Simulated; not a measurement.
# C2H7AlCl2O: the cost of one run

Computed with an electronic-structure code, Gaussian basis. Level: PBE0-D4, def2-SVP first, then def2-TZVP.

152 further runs of the same task are left out: 152 set aside as unsound or not needed.

## Step 1: The system as given

The guess: 13 atoms, charge 0, spin multiplicity 1.

Atoms are counted from 1 here; the program's logs count them from 0.

Bond lengths: Al1–C2 2.157 Å, Al1–Cl3 2.045 Å, Al1–Cl4 2.045 Å, Al1–H5 1.718 Å, Al1–O6 1.800 Å, C2–H8 1.093 Å, C2–H9 1.093 Å, C2–H10 1.095 Å, H5–O6 1.172 Å, O6–C7 1.412 Å, C7–H11 1.092 Å, C7–H12 1.092 Å, C7–H13 1.089 Å. Angles: C2–Al1–Cl3 110.4°, C2–Al1–Cl4 110.6°, C2–Al1–H5 45.8°, C2–Al1–O6 84.7°, Cl3–Al1–Cl4 120.7°, Cl3–Al1–H5 119.6°, Cl3–Al1–O6 112.4°, Cl4–Al1–H5 119.7°, Cl4–Al1–O6 112.3°, H5–Al1–O6 38.8°, Al1–C2–H8 119.7°, Al1–C2–H9 120.6°, Al1–C2–H10 97.5°, H8–C2–H9 107.5°, H8–C2–H10 104.2°, H9–C2–H10 104.1°, Al1–H5–O6 74.4°, Al1–O6–H5 66.8° and more.

Geometry (Å):

```mol
C2H7AlCl2O
  3D, bonds by distance, orders not assigned

 13 13  0  0  0  0  0  0  0  0999 V2000
   -1.2631    0.0035    0.5586 Al  0  0
    0.2780   -1.3826    1.1544 C   0  0
   -2.7736   -0.9804   -0.4068 Cl  0  0
   -1.6735    1.3185    2.0697 Cl  0  0
    0.3649   -0.2566    0.0760 H   0  0
   -0.0200    0.6356   -0.5790 O   0  0
    0.7580    1.3092   -1.5464 C   0  0
    0.5932   -2.1708    0.4666 H   0  0
    1.1685   -1.0307    1.6807 H   0  0
   -0.2956   -1.9108    1.9233 H   0  0
    1.0790    0.6108   -2.3224 H   0  0
    1.6328    1.7625   -1.0751 H   0  0
    0.1512    2.0918   -1.9995 H   0  0
  1  2  8  0
  1  3  8  0
  1  4  8  0
  1  5  8  0
  1  6  8  0
  2  8  8  0
  2  9  8  0
  2 10  8  0
  5  6  8  0
  6  7  8  0
  7 11  8  0
  7 12  8  0
  7 13  8  0
M  END
```

Distances that are to change: Al1–O6 1.80 Å, C2–H5 1.56 Å, Al1–C2 2.16 Å, H5–O6 1.17 Å.

## Step 2: Constrained relaxation of the guess

The input, hold/in.yaml:

```yaml
crystal:
  periodic: [false, false, false]
  atoms:
    - {symbol: Al, position_ang: [-1.263100, 0.003500, 0.558600]}
    - {symbol: C, position_ang: [0.278000, -1.382600, 1.154400]}
    - {symbol: Cl, position_ang: [-2.773600, -0.980400, -0.406800]}
    - {symbol: Cl, position_ang: [-1.673500, 1.318500, 2.069700]}
    - {symbol: H, position_ang: [0.364900, -0.256600, 0.076000]}
    - {symbol: O, position_ang: [-0.020000, 0.635600, -0.579000]}
    - {symbol: C, position_ang: [0.758000, 1.309200, -1.546400]}
    - {symbol: H, position_ang: [0.593200, -2.170800, 0.466600]}
    - {symbol: H, position_ang: [1.168500, -1.030700, 1.680700]}
    - {symbol: H, position_ang: [-0.295600, -1.910800, 1.923300]}
    - {symbol: H, position_ang: [1.079000, 0.610800, -2.322400]}
    - {symbol: H, position_ang: [1.632800, 1.762500, -1.075100]}
    - {symbol: H, position_ang: [0.151200, 2.091800, -1.999500]}
basis:
  gaussian: {orbitals: def2-SVP}
hamiltonian: {xc: pbe0, dispersion: d4}
relax: {f_tol: 0.04, max_steps: 150, escape_saddle: false, constraints: [{distance: [0, 5]}, {distance: [1, 4]}, {distance: [0, 1]}, {distance: [4, 5]}]}
```

Command:

```
dft run in.yaml --threads 4 --pin off --events-out ev --progress --plain --max-ram 46080MiB --backend cpu
```

**Question.** How long does this run take on 4 threads of AMD EPYC 7R13, shared host?

About 34 s.
